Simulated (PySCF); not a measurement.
# C5H10O3: runs on many settings, part 2 of 2

PySCF 2.14.0. Atoms count from 0.

## 5. Ultraviolet spectrum: PBE0/6-31G* in dimethylsulfoxide

What the job is given:

```
{"job": {"kind": "uv", "xc": "PBE0", "basis": "6-31G*", "solvent": "dimethylsulfoxide", "nstates": 12, "ntriplets": 2, "tda": false, "scf": {"guess": "sap"}}, "charge": 0, "multiplicity": 1}
C      2.416328     0.710689    -0.959156
O      2.187087    -0.365835    -0.071255
C      1.217387    -1.258438    -0.514263
O     -0.069108    -0.713514    -0.561351
C     -0.580547    -0.378493     0.712980
C     -1.888530     0.395514     0.640431
C     -2.480822     0.607465    -0.723071
O     -2.402935     0.797992     1.653058
H      1.497813     1.276071    -1.140912
H      2.806910     0.345417    -1.915334
H      3.153104     1.349629    -0.478750
H      1.261974    -2.109258     0.181670
H      1.420712    -1.597792    -1.541528
H     -0.762308    -1.292070     1.301446
H      0.145753     0.226929     1.272826
H     -3.485215     0.189033    -0.736194
H     -1.872126     0.146527    -1.491712
H     -2.574237     1.676451    -0.905301
```

Level: TDDFT PBE0/6-31G*, vertical, IEF-PCM dimethylsulfoxide (non-equilibrium linear response), core orbitals frozen in the response.

Standard output:

```text
final grid: 143384 points
cycle   1  E = -417.2179309574  dE =  1.096e+00  |g| = 4.225e+00  |ddm| = 8.733e+00
cycle   2  E = -404.6130628762  dE =  1.260e+01  |g| = 6.662e+00  |ddm| = 1.089e+01
cycle   3  E = -420.9958808396  dE = -1.638e+01  |g| = 1.808e+00  |ddm| = 7.876e+00
cycle   4  E = -421.6106632111  dE = -6.148e-01  |g| = 6.741e-01  |ddm| = 1.964e+00
cycle   5  E = -421.7108361082  dE = -1.002e-01  |g| = 1.711e-01  |ddm| = 7.210e-01
cycle   6  E = -421.7149895755  dE = -4.153e-03  |g| = 8.547e-02  |ddm| = 1.526e-01
cycle   7  E = -421.7164127466  dE = -1.423e-03  |g| = 1.454e-02  |ddm| = 6.571e-02
cycle   8  E = -421.7164446933  dE = -3.195e-05  |g| = 7.731e-03  |ddm| = 1.575e-02
cycle   9  E = -421.7164566476  dE = -1.195e-05  |g| = 1.895e-03  |ddm| = 6.375e-03
cycle  10  E = -421.7164572740  dE = -6.263e-07  |g| = 4.810e-04  |ddm| = 1.687e-03
cycle  11  E = -421.7164573243  dE = -5.036e-08  |g| = 1.292e-04  |ddm| = 4.399e-04
cycle  12  E = -421.7164573273  dE = -2.939e-09  |g| = 5.259e-05  |ddm| = 1.295e-04
cycle  13  E = -421.7164573278  dE = -5.356e-10  |g| = 1.040e-05  |ddm| = 5.279e-05
converged SCF energy = -421.7164573278

Static polarisability (au): isotropic 76.086, principal 68.890 74.128 85.241

Singlet excitations
state   eV       nm        f      main configurations
  1   4.5296    273.7   0.00003   H->L 0.97
  2   6.3810    194.3   0.01311   H-2->L 0.74, H-1->L 0.25
  3   6.6317    187.0   0.00861   H-1->L 0.73, H-2->L 0.24
  4   7.3290    169.2   0.00384   H-3->L 0.96
  5   8.5704    144.7   0.00315   H-6->L 0.95
  6   8.7162    142.2   0.05455   H-4->L 0.77, H->L+1 0.12
  7   8.8674    139.8   0.00892   H-5->L 0.68, H->L+1 0.19
  8   9.0228    137.4   0.11269   H->L+1 0.61, H-5->L 0.16, H-4->L 0.14
  9   9.2806    133.6   0.01520   H-1->L+1 0.81
 10   9.3868    132.1   0.02381   H-2->L+1 0.86
 11   9.5093    130.4   0.03532   H-10->L 0.32, H-7->L 0.30, H-8->L 0.21
 12   9.7398    127.3   0.01754   H-7->L 0.55, H-10->L 0.18, H-9->L 0.14

Triplet excitations (Tamm-Dancoff, eV): 3.9512 5.7060
```

It took 23 s on 1 thread of Intel Xeon 6975P-C, shared host; peak memory 1.1 GiB.

Key values: HOMO -7.17 eV, LUMO -0.31 eV; lowest singlet 4.53 eV.

## 6. TDDFT and polarisability: PBE0/STO-3G

The job, as its differences from that of step 5:

```diff
@@ -1,2 +1,2 @@
-{"job": {"kind": "uv", "xc": "PBE0", "basis": "6-31G*", "solvent": "dimethylsulfoxide", "nstates": 12, "ntriplets": 2, "tda": false, "scf": {"guess": "sap"}}, "charge": 0, "multiplicity": 1}
+{"job": {"kind": "uv", "xc": "PBE0", "basis": "STO-3G", "nstates": 25, "ntriplets": 5, "tda": false}, "charge": 0, "multiplicity": 1}
 C      2.416328     0.710689    -0.959156
```

With the program's defaults for keys left out, this is: TDDFT PBE0/STO-3G, vertical, gas phase, core orbitals frozen in the response.

Standard output:

```text
coarse grid: 14888 points
cycle   1  E = -416.0857867723  dE =  1.414e+00  |g| = 8.335e-01  |ddm| = 5.335e+00
cycle   2  E = -415.7072044734  dE =  3.786e-01  |g| = 1.516e+00  |ddm| = 2.673e+00
cycle   3  E = -416.3082336936  dE = -6.010e-01  |g| = 2.001e-01  |ddm| = 1.740e+00
cycle   4  E = -416.3189421104  dE = -1.071e-02  |g| = 6.284e-02  |ddm| = 2.982e-01
cycle   5  E = -416.3199846027  dE = -1.042e-03  |g| = 9.336e-03  |ddm| = 6.885e-02
cycle   6  E = -416.3200097648  dE = -2.516e-05  |g| = 2.121e-03  |ddm| = 1.273e-02
cycle   7  E = -416.3200108472  dE = -1.082e-06  |g| = 5.589e-04  |ddm| = 2.252e-03
final grid: 143384 points
cycle   8  E = -416.2679917952  dE =  7.695e-06  |g| = 1.086e-02  |ddm| = 2.370e-02
cycle   9  E = -416.2679365580  dE =  5.524e-05  |g| = 1.788e-02  |ddm| = 3.112e-02
cycle  10  E = -416.2680230084  dE = -8.645e-05  |g| = 2.247e-03  |ddm| = 2.053e-02
cycle  11  E = -416.2680244325  dE = -1.424e-06  |g| = 6.639e-05  |ddm| = 2.571e-03
cycle  12  E = -416.2680244339  dE = -1.364e-09  |g| = 1.635e-05  |ddm| = 1.114e-04
cycle  13  E = -416.2680244340  dE = -7.628e-11  |g| = 5.107e-06  |ddm| = 2.855e-05
converged SCF energy = -416.2680244340

Static polarisability (au): isotropic 33.333, principal 29.033 29.865 41.100

Singlet excitations
state   eV       nm        f      main configurations
  1   4.2036    294.9   0.00001   H->L 0.89, H-2->L 0.09
  2   6.1573    201.4   0.00498   H-1->L 0.87, H-2->L 0.12
  3   6.4896    191.1   0.00195   H-2->L 0.77, H-1->L 0.12, H->L 0.10
  4   7.5963    163.2   0.00133   H-3->L 0.96
  5   9.1841    135.0   0.00366   H-4->L 0.76, H-6->L 0.14
  6   9.3790    132.2   0.00469   H-6->L 0.84, H-4->L 0.14
  7  10.5487    117.5   0.04179   H-5->L 0.64, H->L+1 0.21
  8  10.8434    114.3   0.00370   H-7->L 0.39, H-1->L+1 0.27, H-8->L 0.21
  9  10.8792    114.0   0.00540   H-1->L+1 0.53, H-7->L 0.20, H-8->L 0.11
 10  11.0550    112.2   0.04041   H-2->L+1 0.31, H->L+1 0.17, H-1->L+2 0.17
 11  11.4846    108.0   0.06097   H->L+1 0.32, H-2->L+2 0.27, H->L+2 0.21
 12  11.7397    105.6   0.03276   H-2->L+2 0.24, H-2->L+1 0.24, H->L+1 0.20
 13  11.7984    105.1   0.04722   H-8->L 0.55, H-7->L 0.25
 14  12.0590    102.8   0.07781   H-9->L 0.67, H-11->L 0.14
 15  12.1346    102.2   0.08677   H-1->L+2 0.56, H-2->L+1 0.26
 16  12.3421    100.5   0.00435   H->L+2 0.63, H-2->L+2 0.26
 17  12.4176     99.8   0.00908   H-10->L 0.52, H-11->L 0.14, H-7->L 0.11
 18  12.5870     98.5   0.03354   H-3->L+1 0.81
 19  12.7875     97.0   0.00396   H-1->L+3 0.67, H-2->L+3 0.13
 20  12.9261     95.9   0.00240   H-11->L 0.50, H-10->L 0.33
 21  13.0002     95.4   0.02946   H-3->L+2 0.81
 22  13.1807     94.1   0.00333   H-2->L+4 0.46, H-1->L+4 0.27, H->L+4 0.18
 23  13.3827     92.6   0.34357   H->L+3 0.82
 24  13.5759     91.3   0.01192   H-12->L 0.70
 25  13.7899     89.9   0.05049   H-2->L+3 0.46, H-1->L+3 0.10, H-12->L 0.10

Triplet excitations (Tamm-Dancoff, eV): 3.2861 5.6622 6.2903 6.4772 7.5451
```

Wall time 7.4 s (1 thread of Intel Xeon 6975P-C, shared host); peak memory 0.52 GiB.

Key values: HOMO -4.16 eV, LUMO 2.73 eV; lowest singlet 4.20 eV.

## 7. Run by run: electronic excitations

Excitations and ground-state properties, with basis size and wall time:

```tsv
run	lowest singlet (eV)	brightest (eV)	f	gap (eV)	α (Å³)	μ (D)	functions	time
PW91/def2-SVPD	4.18	5.54	0.016	3.96	11.52	3.04	249	39 s
PBE0/6-31G* in dimethylsulfoxide	4.53	9.02	0.113	6.86	11.27	3.46	132	23 s
PBE0/STO-3G	4.20	13.38	0.344	6.89	4.94	1.69	50	7.4 s
```

## 8. Outcome

This closing draws on all 2 parts.

| quantity | value |
| --- | --- |
| lowest singlet (PW91/def2-SVPD) | 4.18 eV (297 nm), f = 0.000 |
| brightest single state of those computed | state 4, 5.54 eV, f = 0.016 |
| lowest triplet | 3.64 eV |
| ¹³C shifts against TMS (LC-wPBE/pcSseg-1) | 219.8, 97.7, 75.3, 56.3, 23.9 ppm |
| ¹H shifts against TMS (LC-wPBE/pcSseg-1, means over atoms taken as alike) | 4.88, 4.02, 3.52, 2.33 ppm |
| ¹⁷O shifts against H2O (LC-wPBE/pcSseg-1) | 668.4, 55.2, 37.6 ppm |
| largest coupling of the table (PBE0/pcSseg-0) | ¹J(C,H) C2–H11, 176.2 Hz (mean over like pairs) |
| range of the lowest singlet | 4.18 to 4.53 eV |
| property runs in this session | 5, of which 0 failed and 1 gave unsound results |

What this shows: Single values in the summary come from the first sound run of each kind (PW91/def2-SVPD; LC-wPBE/pcSseg-1; PBE0/pcSseg-0), which need not be the best level. The lowest singlet, at 4.18 eV, is HOMO→LUMO 1.00 and is dark; of the 6 states computed, the strongest absorption comes from state 4 at 5.54 eV. The lowest triplet lies 0.54 eV below the lowest singlet. The most deshielded carbon is C5 (ketone carbonyl carbon), at 219.8 ppm: the double bond to the heteroatom, with no lone-pair donor beside it, deshields it most. The most deshielded hydrogen is H11, H12 (mean) (hydrogen on an sp3 carbon bearing two oxygens), at 4.88 ppm: its carbon carries O, hence the downfield position. At LC-wPBE/pcSseg-1: The widest tensor belongs to O7: span 1339 ppm, with a paramagnetic part of -726 ppm. Of the pairs tabulated at PBE0/pcSseg-0, C2–H11 (mean over like pairs) couples most strongly (176.2 Hz; Fermi contact 174.7 Hz). Couplings across rotatable bonds belong to this one conformer; where others are populated, the observed values are averages. The lowest singlet runs from 4.18 eV (PW91/def2-SVPD) to 4.53 eV (PBE0/6-31G* in dimethylsulfoxide), while the orbital gap spans 3.96 to 6.89 eV. A minimal basis can't describe excited states, so its value is no measure of the functional. Some runs use the Tamm-Dancoff approximation and others full TDDFT, which shifts states apart from functional and basis. The lowest state need not be the same one in every run. The runs solved for a few states only, so the brightest column depends on that window. Couplings from bases without tight functions are rough.
